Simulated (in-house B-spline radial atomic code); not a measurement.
**Mt⁵⁶⁺: ionisation energy by several methods**

Wanted: one ionisation energy, Mt⁵⁶⁺ to configuration [Kr] 4d10 4f6, up the ladder of functionals.

Method: Dirac-Coulomb, several functionals; spherical all-electron atom at the radial basis limit. Code: in-house B-spline radial atomic code version 1.

**1. What is computed**

| Item | Value |
| --- | --- |
| element | meitnerium (Z = 109) |
| charge | +56 |
| electrons | 53 |
| configuration | [Kr] 4d10 4f7 |
| nucleus | Fermi, rms radius 6.020 fm |

Outer shells as boxes (Hund's rule):

[Kr] 4d10 4f7
```
[Kr] core
4d [↑↓][↑↓][↑↓][↑↓][↑↓]
4f [↑ ][↑ ][↑ ][↑ ][↑ ][↑ ][↑ ]
```

The boxes only draw the filling; these runs are spin-restricted and spherical.

The configuration is taken from the isoelectronic series.

**2. LDA (PW92)**

Settings, as recorded:

```ini
Z = 109
electrons = 53.0
configuration = [Kr] 4d10 4f7
hamiltonian = dirac
method = lda,pw
spin_polarised = False
nucleus = fermi
rms_radius = 6.019619753085271
mass_number = 277
atomic_mass = 277.153525
speed_of_light = 137.035999084
```

The program writes no log. Results of the run, from its result record (rounded, main fields):

```text
status: converged
scf [iteration, energy, orbital gradient]:
  - [1, -41559.3875093, 9.29]
  - [2, -41718.1092925, 2.08]
  - [3, -41728.6707536, 0.744]
  - [4, -41730.1289397, 0.271]
  - [5, -41730.3357009, 0.0758]
  - [6, -41730.3530291, 0.00149]
  - [7, -41730.3530334, 1.12e-05]
  - [8, -41730.3530334, 2.75e-07]
energy [hartree]: {"total": -41730.3530334, "kinetic": 58512.0676723, "nuclear": -108764.355616, "coulomb": 9047.93118201, "xc": -525.996272145}
breit [hartree]: {"gaunt": 77.79813, "retardation": -7.851322, "frequency_dependence": -2.226937}
qed [hartree]: {"self_energy": 74.7428, "uehling": -25.28027, "wichmann_kroll": 1.571644}
recoil [hartree]: 0.04250746
total_with_corrections [hartree]: -41611.5564877
orbitals [hartree, bohr; first row names the columns]:
  - ["name", "occ", "eps", "<r>", "<r^2>", "<1/r>", "r_max", "density_at_nucleus", "small_component", "breit_shift", "self_energy", "hyperfine_A/g_I (MHz)"]
  - ["1s1/2", 2.0, -6630.6506, 0.010352, 0.00015536, 173.45, 0.0056837, 8391700.0, 0.19178, 34.694, 26.947, 1164400000.0]
  - ["2s1/2", 2.0, -1409.7378, 0.042461, 0.002215, 46.028, 0.036528, 1736200.0, 0.047034, 5.1442, 5.1298, 220010000.0]
  - ["2p1/2", 2.0, -1375.2772, 0.033193, 0.0014419, 46.509, 0.024243, 335840.0, 0.04762, 8.2806, 1.2851, 84550000.0]
  - ["2p3/2", 4.0, -1033.7145, 0.04603, 0.0025885, 27.835, 0.035716, "-", 0.036684, 4.4867, 0.63688, 2865100.0]
  - ["3s1/2", 2.0, -446.58829, 0.11166, 0.014449, 16.328, 0.10454, 431700.0, 0.016626, 1.2895, 1.2206, 53906000.0]
  - ["3p1/2", 2.0, -429.93433, 0.1034, 0.012646, 16.348, 0.095274, 94124.0, 0.01669, 1.9356, 0.35506, 21767000.0]
  - ["3p3/2", 4.0, -346.99093, 0.1258, 0.01844, 11.381, 0.11736, "-", 0.013496, 1.0815, 0.19579, 744750.0]
  - ["3d3/2", 4.0, -320.95101, 0.10733, 0.013511, 11.267, 0.088845, "-", 0.013359, 0.97099, 0.0067255, 397270.0]
  - ["3d5/2", 6.0, -306.20312, 0.1135, 0.01498, 10.486, 0.094321, "-", 0.012673, 0.74274, 0.034403, 140270.0]
  - ["4s1/2", 2.0, -189.1674, 0.23296, 0.061451, 7.25, 0.22752, 134690.0, 0.0069057, 0.4127, 0.37761, 16755000.0]
  - ["4p1/2", 2.0, -181.22276, 0.2278, 0.059276, 7.1867, 0.22141, 29796.0, 0.0068422, 0.59446, 0.108, 6756000.0]
  - ["4p3/2", 4.0, -155.54879, 0.26436, 0.079362, 5.4824, 0.25911, "-", 0.0056869, 0.3245, 0.061483, 237820.0]
  - ["4d3/2", 4.0, -143.27794, 0.25297, 0.073537, 5.3444, 0.24349, "-", 0.0054869, 0.27744, 0.0037713, 122650.0]
  - ["4d5/2", 6.0, -138.76838, 0.26232, 0.078846, 5.0668, 0.25299, "-", 0.005246, 0.21029, 0.011785, 43485.0]
  - ["4f5/2", 3.0, -123.52406, 0.23684, 0.063756, 4.8806, 0.20287, "-", 0.0049047, 0.15098, -0.0022875, 24685.0]
  - ["4f7/2", 4.0, -122.10828, 0.24105, 0.065883, 4.7779, 0.20673, "-", 0.0048066, 0.11379, 0.0019802, 12951.0]
sum_r [bohr^k]: {"-1": 998.5086, "1": 8.639287, "2": 2.070778}
density_at_nucleus [bohr^-3]: 22308150.0
radius_at_0.001 [bohr]: 0.784
radius_enclosing [bohr]: {"0.5": 0.1393, "0.9": 0.3144, "0.99": 0.4508}
slater [hartree]:
  F0(4d3/2,4d3/2): 3.5474
  F2(4d3/2,4d3/2): 1.7848
  F0(4d3/2,4d5/2): 3.4807
  F2(4d3/2,4d5/2): 1.7539
  G2(4d3/2,4d5/2): 1.73
  G4(4d3/2,4d5/2): 1.1774
  F0(4d3/2,4f5/2): 3.6367
  F2(4d3/2,4f5/2): 1.7996
  G1(4d3/2,4f5/2): 1.8259
  G3(4d3/2,4f5/2): 1.2663
  F0(4d3/2,4f7/2): 3.6081
  F2(4d3/2,4f7/2): 1.8001
  G3(4d3/2,4f7/2): 1.2646
  G5(4d3/2,4f7/2): 0.93047
  F0(4d5/2,4d5/2): 3.4192
  F2(4d5/2,4d5/2): 1.7319
  F4(4d5/2,4d5/2): 1.1777
  F0(4d5/2,4f5/2): 3.5628
  F2(4d5/2,4f5/2): 1.7469
  F4(4d5/2,4f5/2): 1.1249
  G1(4d5/2,4f5/2): 1.6903
  G3(4d5/2,4f5/2): 1.1866
  G5(4d5/2,4f5/2): 0.87786
  F0(4d5/2,4f7/2): 3.5362
  F2(4d5/2,4f7/2): 1.7495
  F4(4d5/2,4f7/2): 1.1319
  G1(4d5/2,4f7/2): 1.7231
  G3(4d5/2,4f7/2): 1.209
  G5(4d5/2,4f7/2): 0.89434
  F0(4f5/2,4f5/2): 3.8165
  F2(4f5/2,4f5/2): 2.0431
  F4(4f5/2,4f5/2): 1.3392
  F0(4f5/2,4f7/2): 3.7829
  F2(4f5/2,4f7/2): 2.0301
  F4(4f5/2,4f7/2): 1.332
  G2(4f5/2,4f7/2): 1.9945
  G4(4f5/2,4f7/2): 1.3096
  G6(4f5/2,4f7/2): 0.96092
  F0(4f7/2,4f7/2): 3.7505
  F2(4f7/2,4f7/2): 2.0188
  F4(4f7/2,4f7/2): 1.326
  F6(4f7/2,4f7/2): 0.97309
ionisation_energy [hartree]: 124.455036
ionisation_energy_with_corrections [hartree]: 124.411204
```

It took 1.2 s on 1 thread, shared host.

The run also solves the next ion with the same method; the record keeps the difference, ionisation_energy. radius_at_0.001 is where the density falls to 0.001 electrons per bohr³.

Radial density 4πr²n(r) and outer radial functions P(r) = rR(r):

```csv
r (bohr),4πr²n,4d5/2,4f7/2
0.000939,57.75,0.0001,0.0000
0.00135,83.08,0.0002,0.0000
0.00194,114.4,0.0005,0.0000
0.00279,148.5,0.0015,0.0000
0.00401,177.9,0.0040,0.0000
0.00576,191.9,0.0107,0.0001
0.00828,183.8,0.0280,0.0005
0.0119,164.9,0.0703,0.0019
0.0171,167.1,0.1671,0.0070
0.0246,202.1,0.3672,0.0243
0.0353,216.6,0.7136,0.0773
0.0508,184.2,1.1660,0.2238
0.0730,196.5,1.4174,0.5614
0.105,204.7,0.8948,1.1691
0.151,129.2,-0.6216,1.8914
0.217,133.3,-2.0573,2.1853
0.312,82.22,-1.9366,1.6097
0.448,11.14,-0.7713,0.6380
0.644,0.2010,-0.1066,0.1021
0.925,0.0002435,-0.0035,0.0044
```

On the record's full grid the radial density has clear maxima near r = 0.0058, 0.035, 0.087, 0.22 bohr.

**3. OLYP, a GGA**

The settings differ from step 2 so:

```diff
@@ -4,3 +4,3 @@
 hamiltonian = dirac
-method = lda,pw
+method = optx,lyp
 spin_polarised = False
```

From the record:

```text
status: converged
iterations: 8
energy [hartree]: {"total": -41761.7751993, "kinetic": 58578.5175644, "nuclear": -108836.318774, "coulomb": 9053.79388272, "xc": -557.767872175}
breit [hartree]: {"gaunt": 77.87319, "retardation": -7.857264, "frequency_dependence": -2.229006}
qed [hartree]: {"self_energy": 74.87563, "uehling": -25.33924, "wichmann_kroll": 1.574175}
recoil [hartree]: 0.04253517
total_with_corrections [hartree]: -41642.8351807
orbitals [hartree, bohr; first row names the columns]:
  - ["name", "occ", "eps", "<r>"]
  - ["1s1/2", 2.0, -6634.7299, 0.010346]
  - ["2s1/2", 2.0, -1411.0773, 0.042438]
  - ["2p1/2", 2.0, -1376.2367, 0.033183]
  - ["2p3/2", 4.0, -1034.4171, 0.04602]
  - ["3s1/2", 2.0, -447.14379, 0.11158]
  - ["3p1/2", 2.0, -430.39114, 0.10335]
  - ["3p3/2", 4.0, -347.34358, 0.12574]
  - ["3d3/2", 4.0, -321.33135, 0.10728]
  - ["3d5/2", 6.0, -306.56246, 0.11344]
  - ["4s1/2", 2.0, -189.4748, 0.23281]
  - ["4p1/2", 2.0, -181.48202, 0.2277]
  - ["4p3/2", 4.0, -155.79029, 0.26404]
  - ["4d3/2", 4.0, -143.50176, 0.25271]
  - ["4d5/2", 6.0, -138.98498, 0.262]
  - ["4f5/2", 3.0, -123.71519, 0.23663]
  - ["4f7/2", 4.0, -122.29629, 0.24082]
sum_r [bohr^k]: {"-1": 999.1723, "1": 8.631804, "2": 2.066581}
ionisation_energy [hartree]: 124.64452
ionisation_energy_with_corrections [hartree]: 124.600587
```

Wall time 0.96 s (1 thread, shared host).

**4. PW91, a GGA**

The settings differ from step 3 so:

```diff
@@ -4,3 +4,3 @@
 hamiltonian = dirac
-method = optx,lyp
+method = pw91,pw91
 spin_polarised = False
```

From the record:

```text
status: converged
iterations: 8
energy [hartree]: {"total": -41754.9486595, "kinetic": 58576.0645856, "nuclear": -108830.089796, "coulomb": 9049.87230652, "xc": -550.795755176}
breit [hartree]: {"gaunt": 77.86909, "retardation": -7.855096, "frequency_dependence": -2.229288}
qed [hartree]: {"self_energy": 74.88879, "uehling": -25.34506, "wichmann_kroll": 1.574601}
recoil [hartree]: 0.04253242
total_with_corrections [hartree]: -41636.0030835
orbitals [hartree, bohr; first row names the columns]:
  - ["name", "occ", "eps", "<r>"]
  - ["1s1/2", 2.0, -6635.6815, 0.010344]
  - ["2s1/2", 2.0, -1410.7132, 0.042435]
  - ["2p1/2", 2.0, -1375.9362, 0.033177]
  - ["2p3/2", 4.0, -1033.9359, 0.046021]
  - ["3s1/2", 2.0, -446.86845, 0.11159]
  - ["3p1/2", 2.0, -430.11503, 0.10336]
  - ["3p3/2", 4.0, -347.0547, 0.12576]
  - ["3d3/2", 4.0, -320.98736, 0.10731]
  - ["3d5/2", 6.0, -306.23228, 0.11348]
  - ["4s1/2", 2.0, -189.29255, 0.23289]
  - ["4p1/2", 2.0, -181.29571, 0.22779]
  - ["4p3/2", 4.0, -155.6255, 0.26423]
  - ["4d3/2", 4.0, -143.31594, 0.25295]
  - ["4d5/2", 6.0, -138.80959, 0.26227]
  - ["4f5/2", 3.0, -123.5285, 0.23689]
  - ["4f7/2", 4.0, -122.11364, 0.24109]
sum_r [bohr^k]: {"-1": 999.1147, "1": 8.637711, "2": 2.069988}
ionisation_energy [hartree]: 124.459613
ionisation_energy_with_corrections [hartree]: 124.415736
```

Wall time 0.88 s (1 thread, shared host).

**5. All methods side by side**

| method | rung | total energy (hartree) | ΔSCF (eV) | with Breit, QED, recoil (eV) | −ε highest (eV) |
| --- | --- | --- | --- | --- | --- |
| LDA (PW92) | LDA | -41730.3530 | 3386.59 | 3385.40 | 3322.74 (4f7/2) |
| OLYP | GGA | -41761.7752 | 3391.75 | 3390.55 | 3327.85 (4f7/2) |
| PW91 | GGA | -41754.9487 | 3386.72 | 3385.52 | 3322.88 (4f7/2) |

What this shows: For the ionisation energy the methods span 5.15 eV, from LDA (PW92) (3385.40 eV) to OLYP (3390.55 eV), which is 0.15 % of the mean. No tabulated value is at hand. 

Members of this set that are not shown: 1 used exact exchange with fractional occupations of an open shell, which is unsound here.

Cost against accuracy (CPU time on one thread of a shared host; * marks runs that also wrote radial tables):

| method | CPU time |
| --- | --- |
| PW91 | 0.88 s |
| OLYP* | 0.96 s |
| LDA (PW92)* | 1.2 s |
